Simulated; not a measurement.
# Ca3SiS: what a guessed cell relaxes into

Aim: relax a trial structure of Ca3SiS and see where it ends.

Computed with an electronic-structure code (DFT PBE, scalar-relativistic, plane waves, PAW, unless a step's input says otherwise).

### Step 1. The system as given

Symmetry: R-3m, No. 166, trigonal system. Conventional cell: a = 6.219 Å, b = 6.219 Å, c = 9.595 Å, α = 90.00°, β = 90.00°, γ = 120.00°. Ca (site symmetry 2/m) is surrounded by 2 Si at 2.40 Å and 2 S at 3.11 Å and 4 Ca at 3.11 Å. Si (site symmetry -3m) has 6 Ca at 2.40 Å as nearest neighbours. S (site symmetry -3m) has 6 Ca at 3.11 Å as nearest neighbours.

Structure file:

```xyz
5
Lattice="3.1097 1.7954 3.1984 -3.1097 1.7954 3.1984 0.0000 -3.5908 3.1984" Properties=species:S:1:pos:R:3 pbc="T T T"
Ca    0.0000   -1.7954    1.5992
Ca    1.5548    0.8977    1.5992
Ca   -1.5548    0.8977    1.5992
Si    0.0000    0.0000    0.0000
S     0.0000    0.0000    4.7977
```

The cell is invented: random cell by space group and Wyckoff sites (R-3m, No. 166). Lengths come from tabulated atomic sizes and are only a guess.

### Step 2. A first look at the guess

File input.yaml:

```yaml
crystal:
  lattice:
    - [3.10969607, 1.79538386, 3.19844422]
    - [-3.10969607, 1.79538386, 3.19844422]
    - [0.0, -3.59076773, 3.19844422]
  atoms:
    - { symbol: Ca, position: [0.0, 0.0, 0.5] }
    - { symbol: Ca, position: [0.5, 0.0, 0.0] }
    - { symbol: Ca, position: [0.0, 0.5, 0.0] }
    - { symbol: Si, position: [0.0, 0.0, 0.0] }
    - { symbol: S, position: [0.5, 0.5, 0.5] }
basis:
  ecutwfc: 420
kpoints:
  mp_grid: { grid: [6, 6, 6] }
hamiltonian:
  xc: pbe
scf:
  occupations: { method: gaussian, width: 0.1 }
  lower_state_search: "off"
output:
  forces: true
  stress: true
  eigenvalues: true
```

On the command line:

```sh
$ dft run input.yaml --threads 1 --pin off --max-ram 2560MiB --backend cpu --events-out ev --progress --plain --runs-dir out
```

Standard output, cut to the lines that bear on the results:

```text
[...]
SCF converged after 7 iterations
Free energy (F): -6986.794901 eV
[...]
E sigma→0 (E₀):  -6986.793129 eV
Entropy (-TS):   -0.003545 eV (-0.709 meV/atom)
Fermi energy:    9.152895 eV
[...]
--- Forces (eV/Å), atoms counted from 1 ---
  atom   1  Ca    -0.00000000    -0.00000000     0.00000000
  atom   2  Ca     0.00000000    -0.00000000     0.00000000
  atom   3  Ca     0.00000000    -0.00000000    -0.00000000
  atom   4  Si    -0.00000000     0.00000000     0.00000000
  atom   5  S      0.00000000    -0.00000000    -0.00000000
[...]
--- Stress (GPa, compression-positive) ---
       28.524701      -0.000000      -0.000000
       -0.000000      28.524701       0.000000
       -0.000000       0.000000      25.419332
  P = ⅓ Tr σ = 27.4896 GPa (274.896 kbar)
--- Band table (eV; the first three rows and the last of 32) ---
  k-point 0: bands = ["-31.4824", "-31.3306", "-31.3306", "-13.2511", "-12.7878", "-12.7878", "-12.5415", "-12.5415", "-12.4916", "-12.2897", "-12.2491", "-12.2491", "-3.7532", "1.1157", "5.9347", "5.9347", "6.2432", "8.5907", "9.2595", "9.3090", "9.3090", "9.6694", "9.6694", "10.0933", "10.0933"]
[...]
```

Wall time 3.2 s (1 thread of Intel Xeon Platinum 8375C at 2.90GHz (Ice Lake), shared host); peak memory 0.45 GiB.

The probe gives pressure 27.5 GPa, largest force 0.00 eV/Å, gap on this mesh none (metal). A guess like this is first relaxed loosely on the coarse mesh.

### Step 3. Rough relaxation on the coarse mesh

Changes to input.yaml since step 2:

```diff
@@ -24 +24,6 @@
   eigenvalues: true
+relax:
+  adjacent_minimum: "off"
+  f_tol: 0.04
+  max_steps: 70
+  cell: { stress_tol: 0.4 }
```

On the command line:

```sh
$ dft run input.yaml --threads 1 --pin off --max-ram 2560MiB --backend cpu --events-out ev --progress --plain --runs-dir out
```

Standard output:

```text
Warning: RAYON_NUM_THREADS=1 ignored (pool sized by the plan → 1); use --threads N
Engine: dft, x86_64-unknown-linux-gnu
Pseudopotentials: kind: paw
Pseudopotential: Ca, paw, valence charge 10, recommended cutoff 420 eV (normal), Ca.paw
Pseudopotential: Si, paw, valence charge 4, recommended cutoff 420 eV (normal), Si.paw
Pseudopotential: S, paw, valence charge 6, recommended cutoff 420 eV (normal), S.paw
Functional definition: PBE
  parameter kappa = 0.804
  parameter beta = 0.06672455060314922
  exchange = pbe_x(kappa = kappa, mu = beta*pi^2/3)
  correlation = pbe_c(beta = beta)
Crystal: 5 atoms, lattice volume = 107.143 Å³
Basis set: ecut = 420 eV, 2069 PW (Γ), exchange–correlation on 72×72×72 points (8 copies of the dense FFT grid, shifted against one another)
Bands: 25, of which v1, the nominal top of the filled ones, is band 20 counted from 1 (19 counted from 0)
Symmetry: 12 space group operations
Space group: R-3m (ITA 166), of the structure as read, at distance tolerance 4.7e-5 Å
k-points: 32 of 216
Non-local potential: Ca, projectors of the file, l = 0: 3, l = 1: 2, l = 2: 2
Non-local potential: Si, projectors of the file, l = 0: 2, l = 1: 2, l = 2: 2
Non-local potential: S, projectors of the file, l = 0: 2, l = 1: 2, l = 2: 2
PAW form: soft (Blöchl's): semilocal exchange-correlation on the pseudo side does not see the compensation charge
PAW one-centre angular grid: Ca, 110 points (default); XC on 64 Gauss nodes
PAW one-centre angular grid: Si, 110 points (default); XC on 64 Gauss nodes
PAW one-centre angular grid: S, 110 points (default); XC on 64 Gauss nodes
Initial density: superposition of atomic densities (neutral atoms: chi_scale 0, normalization atom), corrected by the library's trained network
Initial wavefunctions: pseudopotential atomic-orbital guess
Functional: x = pbe(κ = 0.804, μ = 0.2195149727645171), c = pbe(β = 0.06672455060314922)
SCF iter   1: F=—  HF=-6986.798304 eV  |F-HF|=—  |Δ(HF+E_count)|=         —  Δρ=3.89e-3  dr2=2.40e-2  ethr=1.77e-3  ⟨swp⟩=8.1  Hψ=4200  notcnv=0
preconditioner: auto → Resta (q_TF=auto, 2.315 Å⁻¹)  ε∞=6.9  [insulator: Δε(μ)=0.141 eV  Ē_g=5.929 eV  σ=0.100 eV  W_gap=0.56  n_scr=20 (ndim 8)  ℏωp=14.3 eV  f_vac=0.000  D(μ)=0.73/eV (n_scr^D=0)  ε∞_Penn≈6.9]
SCF iter   2: F=—  HF=-6986.795291 eV  |F-HF|=—  |Δ(HF+E_count)|=   3.01e-3  Δρ=2.23e-3  dr2=7.26e-3  ethr=5.99e-5  ⟨swp⟩=1.4  Hψ=1078  notcnv=0
SCF iter   3: F=—  HF=-6986.794736 eV  |F-HF|=—  |Δ(HF+E_count)|=   5.55e-4  Δρ=5.24e-4  dr2=3.80e-4  ethr=1.81e-5  ⟨swp⟩=2.0  Hψ=987  notcnv=0
SCF iter   4: F=—  HF=-6986.794857 eV  |F-HF|=—  |Δ(HF+E_count)|=   1.22e-4  Δρ=1.16e-4  dr2=1.89e-5  ethr=9.50e-7  ⟨swp⟩=2.0  Hψ=997  notcnv=0
SCF iter   5: F=—  HF=-6986.794900 eV  |F-HF|=—  |Δ(HF+E_count)|=   4.29e-5  Δρ=3.04e-5  dr2=1.49e-6  ethr=4.73e-8  ⟨swp⟩=2.1  Hψ=1034  notcnv=0
SCF iter   6: F=—  HF=-6986.794901 eV  |F-HF|=—  |Δ(HF+E_count)|=   9.77e-7  Δρ=8.96e-6  dr2=1.10e-7  ethr=3.73e-9  ⟨swp⟩=2.9  Hψ=1313  notcnv=0
SCF iter   7: F=-6986.794901 eV  HF=-6986.794901 eV  |F-HF|=2.12e-9  |Δ(HF+E_count)|=   7.90e-8  Δρ=1.59e-6  dr2=3.40e-9  ethr=2.50e-10  ⟨swp⟩=7.5  Hψ=3350  notcnv=0
SCF 1 converged in 7 iterations: F = -6986.794901 eV  dr2 = 3.40e-9
relax step   1: F+E_penalty+E_count = -6986.79490133 eV  Δ(F+E_penalty+E_count) = +0.000e0 eV  max|allowed force component| = 4.786e-29 eV/Å  Δτ_max = 0.0000 Å  P = +27.490 GPa  Ω = 107.143 Å³  (7 SCF iters, dr2 threshold 1.00e-7 eV, accepted)
Crystal: 5 atoms, lattice volume = 122.245 Å³
Basis set: ecut = 420 eV, 2411 PW (Γ), exchange–correlation on 72×72×72 points (8 copies of the dense FFT grid, shifted against one another)
Initial density: handed on by an earlier stage of this run
Initial wavefunctions: those handed on with the density
iter 1 solved again at ethr=2.29e-3 eV; its pass at ethr=3.10e-3 eV (dr2=9.14e-1 eV) is discarded
SCF iter   1: F=—  HF=-6989.055574 eV  |F-HF|=—  |Δ(HF+E_count)|=         —  Δρ=1.34e-2  dr2=9.17e-1  ethr=2.29e-3  ⟨swp⟩=1.0  Hψ=4598  notcnv=0
preconditioner: auto → Resta (q_TF=auto, 2.265 Å⁻¹)  ε∞=6.2  [insulator: Δε(μ)=0.138 eV  Ē_g=5.895 eV  σ=0.100 eV  W_gap=0.60  n_scr=20 (ndim 8)  ℏωp=13.4 eV  f_vac=0.001  D(μ)=0.87/eV (n_scr^D=0)  ε∞_Penn≈6.2]
SCF iter   2: F=—  HF=-6988.848720 eV  |F-HF|=—  |Δ(HF+E_count)|=   2.07e-1  Δρ=5.05e-3  dr2=1.39e-1  ethr=2.29e-3  ⟨swp⟩=2.1  Hψ=1140  notcnv=0
SCF iter   3: F=—  HF=-6988.812870 eV  |F-HF|=—  |Δ(HF+E_count)|=   3.59e-2  Δρ=2.47e-3  dr2=1.87e-2  ethr=3.46e-4  ⟨swp⟩=2.1  Hψ=1209  notcnv=0  defer=23
SCF iter   4: F=—  HF=-6988.810310 eV  |F-HF|=—  |Δ(HF+E_count)|=   2.56e-3  Δρ=6.53e-4  dr2=7.72e-4  ethr=4.68e-5  ⟨swp⟩=2.0  Hψ=966  notcnv=0  defer=23
SCF iter   5: F=—  HF=-6988.810703 eV  |F-HF|=—  |Δ(HF+E_count)|=   3.93e-4  Δρ=1.64e-4  dr2=4.01e-5  ethr=1.93e-6  ⟨swp⟩=2.0  Hψ=1029  notcnv=0  defer=23
SCF iter   6: F=—  HF=-6988.810854 eV  |F-HF|=—  |Δ(HF+E_count)|=   1.51e-4  Δρ=4.16e-5  dr2=3.27e-6  ethr=1.00e-7  ⟨swp⟩=2.2  Hψ=1100  notcnv=0  defer=24
SCF iter   7: F=-6988.810857 eV  HF=-6988.810857 eV  |F-HF|=1.14e-7  |Δ(HF+E_count)|=   2.71e-6  Δρ=1.10e-5  dr2=1.75e-7  ethr=1.25e-9  ⟨swp⟩=9.5  Hψ=4033  notcnv=0
SCF 2 converged in 7 iterations: F = -6988.810857 eV  dr2 = 1.75e-7
relax step   2: F+E_penalty+E_count = -6988.81085704 eV  Δ(F+E_penalty+E_count) = -2.016e0 eV  max|allowed force component| = 2.251e-29 eV/Å  Δτ_max = 0.0000 Å  P = +15.756 GPa  Ω = 122.245 Å³  energy of the carried Pulay correction = -1.038e-3 eV  (7 SCF iters, dr2 threshold 5.00e-7 eV, accepted)
Crystal: 5 atoms, lattice volume = 137.373 Å³
Basis set: ecut = 420 eV, 2729 PW (Γ), exchange–correlation on 72×72×72 points (8 copies of the dense FFT grid, shifted against one another)
iter 1 solved again at ethr=1.80e-3 eV; its pass at ethr=3.10e-3 eV (dr2=7.22e-1 eV) is discarded
SCF iter   1: F=—  HF=-6990.139145 eV  |F-HF|=—  |Δ(HF+E_count)|=         —  Δρ=1.10e-2  dr2=7.20e-1  ethr=1.80e-3  ⟨swp⟩=1.0  Hψ=4735  notcnv=0
preconditioner: auto → Kerker (q_TF=auto, 2.221 Å⁻¹)  [metal: Δε(μ)=0.103 eV  Ē_g=4.428 eV  σ=0.100 eV  W_gap=0.48  n_scr=26 (ndim 8)  ℏωp=11.9 eV  f_vac=0.003  D(μ)=0.73/eV (n_scr^D=0)]
SCF iter   2: F=—  HF=-6990.013145 eV  |F-HF|=—  |Δ(HF+E_count)|=   1.26e-1  Δρ=5.43e-3  dr2=2.21e-1  ethr=1.80e-3  ⟨swp⟩=1.9  Hψ=975  notcnv=0
preconditioner: auto → Resta (q_TF=auto, 2.221 Å⁻¹)  ε∞=6.2  [insulator: Δε(μ)=0.149 eV  Ē_g=5.568 eV  σ=0.100 eV  W_gap=0.63  n_scr=26 (ndim 8)  ℏωp=12.7 eV  f_vac=0.000  D(μ)=0.52/eV (n_scr^D=0)  ε∞_Penn≈6.2]
SCF iter   3: F=—  HF=-6989.956809 eV  |F-HF|=—  |Δ(HF+E_count)|=   5.63e-2  Δρ=1.98e-3  dr2=1.73e-2  ethr=5.52e-4  ⟨swp⟩=2.1  Hψ=1264  notcnv=0  defer=23
SCF iter   4: F=—  HF=-6989.954608 eV  |F-HF|=—  |Δ(HF+E_count)|=   2.20e-3  Δρ=7.87e-4  dr2=1.51e-3  ethr=4.33e-5  ⟨swp⟩=2.0  Hψ=966  notcnv=0  defer=23
SCF iter   5: F=—  HF=-6989.954885 eV  |F-HF|=—  |Δ(HF+E_count)|=   2.77e-4  Δρ=1.94e-4  dr2=7.05e-5  ethr=3.77e-6  ⟨swp⟩=2.0  Hψ=1033  notcnv=0  defer=23
SCF iter   6: F=—  HF=-6989.955023 eV  |F-HF|=—  |Δ(HF+E_count)|=   1.38e-4  Δρ=4.73e-5  dr2=4.65e-6  ethr=1.76e-7  ⟨swp⟩=2.0  Hψ=1039  notcnv=0  defer=23
SCF iter   7: F=-6989.955028 eV  HF=-6989.955028 eV  |F-HF|=3.53e-7  |Δ(HF+E_count)|=   5.20e-6  Δρ=1.37e-5  dr2=4.15e-7  ethr=1.25e-9  ⟨swp⟩=9.6  Hψ=4175  notcnv=0
SCF 3 converged in 7 iterations: F = -6989.955028 eV  dr2 = 4.15e-7
relax step   3: F+E_penalty+E_count = -6989.95502828 eV  Δ(F+E_penalty+E_count) = -1.144e0 eV  max|allowed force component| = 1.849e-29 eV/Å  Δτ_max = 0.0000 Å  P = +8.139 GPa  Ω = 137.373 Å³  energy of the carried Pulay correction = -1.947e-3 eV  (7 SCF iters, dr2 threshold 5.00e-7 eV, accepted)
[... 12 lines left out ...]
relax step   4: F+E_penalty+E_count = -6990.52448038 eV  Δ(F+E_penalty+E_count) = -5.695e-1 eV  max|allowed force component| = 3.176e-29 eV/Å  Δτ_max = 0.0000 Å  P = +3.220 GPa  Ω = 151.791 Å³  energy of the carried Pulay correction = -2.710e-3 eV  (7 SCF iters, dr2 threshold 5.00e-7 eV, accepted)
[... 12 lines left out ...]
relax step   5: F+E_penalty+E_count = -6990.73697311 eV  Δ(F+E_penalty+E_count) = -2.125e-1 eV  max|allowed force component| = 3.167e-29 eV/Å  Δτ_max = 0.0000 Å  P = +0.513 GPa  Ω = 162.385 Å³  energy of the carried Pulay correction = -3.209e-3 eV  (7 SCF iters, dr2 threshold 5.00e-7 eV, accepted)
[... 11 lines left out ...]
relax step   6: F+E_penalty+E_count = -6990.78483068 eV  Δ(F+E_penalty+E_count) = -4.786e-2 eV  max|allowed force component| = 2.487e-29 eV/Å  Δτ_max = 0.0000 Å  P = -0.328 GPa  Ω = 165.612 Å³  energy of the carried Pulay correction = -3.341e-3 eV  (6 SCF iters, dr2 threshold 5.00e-7 eV, accepted)
[... 10 lines left out ...]
relax step   7: F+E_penalty+E_count = -6990.78925598 eV  Δ(F+E_penalty+E_count) = -4.425e-3 eV  max|allowed force component| = 8.783e-30 eV/Å  Δτ_max = 0.0000 Å  P = -0.143 GPa  Ω = 164.521 Å³  energy of the carried Pulay correction = -3.286e-3 eV  (5 SCF iters, dr2 threshold 5.00e-7 eV, accepted)
[... 11 lines left out ...]
relax step   8: F+E_penalty+E_count = -6990.87445619 eV  Δ(F+E_penalty+E_count) = -8.520e-2 eV  max|allowed force component| = 1.168e-29 eV/Å  Δτ_max = 0.0000 Å  P = +0.533 GPa  Ω = 164.521 Å³  stress off target by 8.10e-1 GPa  SCF on the basis re-selected at this cell (its energy is not comparable with the rows above)  (6 SCF iters)
[... 12 lines left out ...]
relax step   9: F+E_penalty+E_count = -6990.88959336 eV  Δ(F+E_penalty+E_count) = -1.514e-2 eV  max|allowed force component| = 1.620e-29 eV/Å  Δτ_max = 0.0000 Å  P = +0.056 GPa  Ω = 167.041 Å³  energy of the carried Pulay correction = -1.214e-4 eV  (6 SCF iters, dr2 threshold 5.00e-7 eV, accepted)
iter 1 solved again at ethr=9.89e-7 eV; its pass at ethr=3.10e-3 eV (dr2=3.96e-4 eV) is discarded
SCF iter   1: F=—  HF=-6990.889574 eV  |F-HF|=—  |Δ(HF+E_count)|=         —  Δρ=2.14e-5  dr2=2.33e-7  ethr=9.89e-7  ⟨swp⟩=3.5  Hψ=6402  notcnv=0
eigensolver tolerance schedule: the retry pair's looser diagonalisation over-reported the residual by 1698.92 of it (diagonalisation noise at 1.18 of the residual, at the tolerance the schedule requests for it); recorded, not acted on — ethr = c·dr2/N_el stays at c = 1.0e-1
preconditioner: auto → Resta (q_TF=auto, 2.150 Å⁻¹)  ε∞=5.8  [insulator: Δε(μ)=0.395 eV  Ē_g=5.233 eV  σ=0.100 eV  W_gap=0.63  n_scr=26 (ndim 8)  ℏωp=11.5 eV  f_vac=0.000  D(μ)=0.14/eV (n_scr^D=0)  ε∞_Penn≈5.8]
SCF iter   2: F=—  HF=-6990.889735 eV  |F-HF|=—  |Δ(HF+E_count)|=   1.60e-4  Δρ=1.14e-5  dr2=1.06e-7  ethr=5.82e-10  ⟨swp⟩=2.8  Hψ=1495  notcnv=0
SCF iter   3: F=—  HF=-6990.889735 eV  |F-HF|=—  |Δ(HF+E_count)|=   4.55e-7  Δρ=3.79e-6  dr2=3.55e-8  ethr=2.64e-10  ⟨swp⟩=2.0  Hψ=993  notcnv=0
SCF iter   4: F=—  HF=-6990.889735 eV  |F-HF|=—  |Δ(HF+E_count)|=   1.43e-8  Δρ=1.64e-6  dr2=4.15e-9  ethr=8.88e-11  ⟨swp⟩=2.0  Hψ=949  notcnv=0
SCF iter   5: F=-6990.889735 eV  HF=-6990.889735 eV  |F-HF|=2.65e-10  |Δ(HF+E_count)|=   7.29e-9  Δρ=4.99e-7  dr2=4.98e-10  ethr=8.00e-12  ⟨swp⟩=4.1  Hψ=2482  notcnv=0
SCF 10 converged in 5 iterations: F = -6990.889735 eV  dr2 = 4.98e-10
relax step  10: F+E_penalty+E_count = -6990.88973523 eV  Δ(F+E_penalty+E_count) = -1.419e-4 eV  max|allowed force component| = 2.267e-29 eV/Å  Δτ_max = 0.0000 Å  P = +0.057 GPa  Ω = 167.041 Å³  stress off target by 1.05e-1 GPa  SCF on the basis re-selected at this cell (its energy is not comparable with the rows above)  (5 SCF iters)
basis re-selected at this cell: Δ(F+E_penalty+E_count) = -1.419e-4 eV, ΔP = +0.000 GPa vs the last step (what re-selecting the basis moved, of the pressure what is left beyond the Pulay correction that the steps carried, after the strain that the cell walked since its last selection, with what the two solves' SCF thresholds leave and, on support functions, any second-order correction that the steps lacked; it is no measure of the basis error at this ecutwfc). This SCF's stress stands 1.05e-1 GPa from its target on what of the cell is left free (relax.cell.stress_tol is 4.00e-1 GPa) and its largest allowed force component is 2.27e-29 eV/Å (relax.f_tol is 4.00e-2 eV/Å): within both
SCF converged after 5 iterations
Free energy (F): -6990.889735 eV
Harris-Foulkes:  -6990.889735 eV  (|F-HF|=2.65e-10)
Internal energy: -6990.889024 eV  (E = F + TS)
E sigma→0 (E₀):  -6990.889380 eV
Entropy (-TS):   -0.000711 eV (-0.142 meV/atom)
Fermi energy:    4.821406 eV
--- Per-component energies (eV) ---
  E_band       = -519.684363
  E_kinetic    = 975.575099
  E_local      = -2795.633571  (includes V_loc(G=0)·N_el)
  E_nonlocal   = 246.552340
  E_hartree    = 949.896373
  E_xc         = -562.107960
  E_vxc        = -645.052936  (∫ρ·V_xc dr)
  E_paw        = -3688.022089  (= ΣΔE_a)
  E_vpaw       = -200.918771  (= ΣTr[D̂ρ^β])
  E_aug_tail   = -0.000011  (compensation charges beyond the density's cutoff)
  E_ewald      = -2117.149205
  E_smearing   = -0.000711  (= −TS)
  E_closure    = -0.000000  (closes the sum)
  Σ components = -6990.889735   (vs F -6990.889735, Δ=0.00e0)
--- Forces (eV/Å), atoms counted from 1 ---
  atom   1  Ca    -0.00000000     0.00000000     0.00000000
  atom   2  Ca    -0.00000000    -0.00000000    -0.00000000
  atom   3  Ca    -0.00000000     0.00000000     0.00000000
  atom   4  Si     0.00000000     0.00000000     0.00000000
  atom   5  S     -0.00000000    -0.00000000     0.00000000
  max |Σ_I F_I| component: 4.44e-29 eV/Å
--- Stress (GPa, compression-positive) ---
        0.105460      -0.000000       0.000000
       -0.000000       0.105460       0.000000
        0.000000       0.000000      -0.041172
  P = ⅓ Tr σ = 0.0566 GPa (0.566 kbar)
--- Band table (eV; the first three rows and the last of 32) ---
  k-point 0: bands = ["-36.7367", "-36.7211", "-36.7211", "-17.8313", "-17.8265", "-17.8265", "-17.7990", "-17.7990", "-17.7950", "-17.6169", "-17.6148", "-17.6148", "-6.5665", "-2.3902", "2.8615", "2.8615", "2.8699", "4.5070", "4.7766", "4.7975", "4.7975", "5.6302", "5.6302", "5.8119", "5.8295"]
  k-point 1: bands = ["-36.7358", "-36.7220", "-36.7211", "-17.8283", "-17.8238", "-17.8237", "-17.8001", "-17.7995", "-17.7959", "-17.6208", "-17.6176", "-17.6165", "-6.5595", "-2.3166", "2.6680", "2.8743", "2.8793", "3.9241", "4.5578", "4.5675", "5.1920", "5.7770", "5.8748", "5.9256", "6.1166"]
  k-point 2: bands = ["-36.7334", "-36.7243", "-36.7211", "-17.8214", "-17.8175", "-17.8172", "-17.8035", "-17.8013", "-17.7979", "-17.6312", "-17.6212", "-17.6199", "-6.5455", "-2.1572", "2.4052", "2.9044", "2.9077", "3.1394", "4.2530", "4.2584", "5.7656", "5.9923", "6.1659", "6.4485", "6.5797"]
  k-point 31: bands = ["-36.7265", "-36.7260", "-36.7260", "-17.8497", "-17.8468", "-17.8468", "-17.7660", "-17.7660", "-17.7637", "-17.7540", "-17.5765", "-17.5765", "-6.5162", "-1.2534", "2.5480", "2.5720", "2.5720", "2.5883", "2.5927", "2.5927", "6.6451", "7.0387", "7.0842", "7.0842", "7.4430"]
--- Relaxed structure (8 steps of the walk, 8 accepted, 2 SCFs on fresh bases) ---
  F+E_penalty+E_count = -6990.88973523 eV   max|allowed force component| = 2.267e-29 eV/Å   (the final SCF, on the basis selected at the relaxed cell)
  cell:  # Å, volume = 167.0411 Å³
    - [3.8856300318543866, 2.243369543198169, 3.193816098734579]
    - [-3.8856300318543866, 2.243369543198169, 3.193816098734579]
    - [-3.472708806011359e-33, -4.486739091389103, 3.193816095227609]
  atoms:
    - { symbol: Ca, position: [-2.7755575615628914e-17, -2.7755575615628914e-17, 0.49999999999999994] }
    - { symbol: Ca, position: [0.5, 0.0, 0.0] }
    - { symbol: Ca, position: [0.0, 0.5, 0.0] }
    - { symbol: Si, position: [6.444513128414747e-34, -1.8822578107427436e-34, 2.4979048868245287e-34] }
    - { symbol: S, position: [0.5, 0.5, 0.49999999999999994] }
```

Wall time 40 s (1 thread of Intel Xeon Platinum 8375C at 2.90GHz (Ice Lake), shared host); peak memory 0.52 GiB.

Relaxation path:

| step | E - E(step 1) (eV/cell) | largest force component (eV/Å) | pressure (GPa) | volume (Å³) |
| --- | --- | --- | --- | --- |
| 1 | 0.0000 | 0.0000 | 27.49 | 107.14 |
| 2 | -2.0160 | 0.0000 | 15.76 | 122.25 |
| 3 | -3.1601 | 0.0000 | 8.14 | 137.37 |
| 4 | -3.7296 | 0.0000 | 3.22 | 151.79 |
| 5 | -3.9421 | 0.0000 | 0.51 | 162.39 |
| 6 | -3.9899 | 0.0000 | -0.33 | 165.61 |
| 7 | -3.9944 | 0.0000 | -0.14 | 164.52 |
| 8 | -4.0796 | 0.0000 | 0.53 | 164.52 |
| 9 | -4.0947 | 0.0000 | 0.06 | 167.04 |
| 10 | -4.0948 | 0.0000 | 0.06 | 167.04 |

Step 1 is the start. Steps 8, 10 each repeat the geometry before them on a plane-wave basis chosen anew, so the energy can jump there without any move.

Lengths and angles in the start's conventional setting:

|  | before | after | change |
| --- | --- | --- | --- |
| a (Å) | 6.219 | 7.771 | +25.0 % |
| b (Å) | 6.219 | 7.771 | +25.0 % |
| c (Å) | 9.595 | 9.581 | -0.1 % |
| volume (Å³/atom) | 21.43 | 33.41 | +55.9 % |
| shortest distance (Å) | 2.404 | 2.754 | +14.5 % |
| space group (0.01 Å) | R-3m | R-3m | same |

Forces and stress were held to the start's 12 operations: a distortion of lower symmetry was not tested.

(Part 1 of 2 ends here.)
